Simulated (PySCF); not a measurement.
# KI with other numerical set-ups

Aim: see how much the energy and properties of KI depend on the numerical set-up.

Computed with PySCF 2.14.0. Level: method and basis as typed in the scripts.

1 further run of the same task is left out (for a known fault of the program).

## (1) Starting geometry

KI: 2 atoms, charge 0, spin multiplicity 1.

Bond lengths: K1–I2 2.724 Å.

## (2) The run that the others are compared with

input.py

```python
from pyscf import gto, scf, mp

mol = gto.M(
    atom='K 0 0 0; I 0 0 2.724',
    basis='x2c-svpall',
    charge=0,
    spin=0,
    verbose=3,
)
mf = scf.RHF(mol)
mf = mf.sfx2c1e()
mf.kernel()
mp.MP2(mf, frozen=23).kernel()
mf.dip_moment()
print('orbital energies (hartree):', mf.mo_energy[..., max(0, mol.nelec[1]-3):mol.nelec[0]+3].round(4))
```

Launch:

```
> OMP_NUM_THREADS=1 python input.py
```

The log of this run is left out.

In short: E(SCF) = -7713.513055 Eh, E(MP2) − E(SCF) = -0.16263 Eh, μ = 9.86 D (of the SCF density).

The bond length is a typed value, not an optimised one.

## (3) Crenbl (core potential on, X2C off)

Run 1 changes basis set: x2c-svpall → crenbl; core potential: off → on; spin-free X2C: on → off; frozen orbitals: 23 → none. The core potential changes with it: totals don't compare.

input.py

```python
from pyscf import gto, scf, mp

mol = gto.M(
    atom='K 0 0 0; I 0 0 2.724',
    basis='crenbl',
    ecp={'K': 'crenbl', 'I': 'crenbl'},
    charge=0,
    spin=0,
    verbose=3,
)
mf = scf.RHF(mol)
mf.kernel()
mp.MP2(mf).kernel()
mf.dip_moment()
print('orbital energies (hartree):', mf.mo_energy[..., max(0, mol.nelec[1]-3):mol.nelec[0]+3].round(4))
```

Launch:

```
> OMP_NUM_THREADS=1 python input.py
```

What it wrote:

```text
converged SCF energy = -137.414996790311
E(RMP2) = -137.673486516189  E_corr = -0.258489725877863
E(SCS-RMP2) = -137.656178613977  E_corr = -0.241181823666228
Dipole moment(X, Y, Z, Debye):  0.00000, -0.00000, -11.89923
orbital energies (hartree): [-0.2879 -0.2833 -0.2833  0.0018  0.0844  0.5839]
```

It took 0.75 s on 1 thread of Intel Xeon Platinum 8488C, shared host.

This run: E(SCF) = -137.414997 Eh, E(MP2) − E(SCF) = -0.25849 Eh, μ = 11.90 D (of the SCF density).

## (4) Density fitting auto

Run 2 changes density fitting: none → auto.

input.py, as its differences from that of step 2:

```diff
@@ -11,2 +11,3 @@
 mf = mf.sfx2c1e()
+mf = mf.density_fit()
 mf.kernel()
```

Launch:

```
> OMP_NUM_THREADS=1 python input.py
```

What it wrote:

```text
WARN: Even tempered Gaussians are generated as DF auxbasis for  I K

converged SCF energy = -7713.51301437863
E(DFRMP2) = -7713.67562916063  E_corr = -0.162614781996152
E(SCS-DFRMP2) = -7713.66384313316  E_corr = -0.150828754529414
Dipole moment(X, Y, Z, Debye):  0.00000,  0.00000, -9.86031
orbital energies (hartree): [-0.2966 -0.2897 -0.2897 -0.0047  0.0639  0.0757]
```

It took 0.97 s on 1 thread of Intel Xeon Platinum 8488C, shared host.

Result: E(SCF) = -7713.513014 Eh (+0.0011 eV from the base), E(MP2) − E(SCF) = -0.16261 Eh, μ = 9.86 D (of the SCF density).

## (5) Cartesian functions on

Run 3 changes Cartesian functions: off → on.

input.py, as its differences from that of step 2:

```diff
@@ -7,2 +7,3 @@
     spin=0,
+    cart=True,
     verbose=3,
```

Launch:

```
> OMP_NUM_THREADS=1 python input.py
```

What it wrote:

```text
converged SCF energy = -7713.52738711312
E(RMP2) = -7713.69820888965  E_corr = -0.170821776530124
E(SCS-RMP2) = -7713.6859944076  E_corr = -0.158607294482045
Dipole moment(X, Y, Z, Debye): -0.00000,  0.00000, -9.82788
orbital energies (hartree): [-0.2975 -0.2905 -0.2905 -0.0047  0.0511  0.0758]
```

It took 1.7 s on 1 thread of Intel Xeon Platinum 8488C, shared host.

Outcome: E(SCF) = -7713.527387 Eh (-0.3900 eV from the base), E(MP2) − E(SCF) = -0.17082 Eh, μ = 9.83 D (of the SCF density).

## (6) Comparison

| run | E(SCF) (hartree) | from base (eV) | gap (eV) | SCF dipole (D) | functions | after the SCF |
| --- | --- | --- | --- | --- | --- | --- |
| base | -7713.513055 | 0 | 7.76 | 9.86 | 60 | MP2 correlation -4.425 eV, core frozen |
| crenbl (core potential on, X2C off) | -137.414997 | not comparable | n/a | 11.90 | 49 | MP2 correlation -7.034 eV |
| density fitting auto | -7713.513014 | +0.0011 | 7.76 | 9.86 | 60 | MP2 correlation -4.425 eV, core frozen |
| Cartesian functions on | -7713.527387 | -0.3900 | 7.78 | 9.83 | n/a | MP2 correlation -4.648 eV, core frozen |

Wall time on 1 thread of Intel Xeon Platinum 8488C, shared host, start-up included: base 1.7 s; crenbl (core potential on, X2C off) 0.75 s; density fitting auto 0.97 s; Cartesian functions on 1.7 s.

**Reading.** Of the runs whose energies can be compared, “Cartesian functions on” moves the SCF energy most (-0.390 eV).
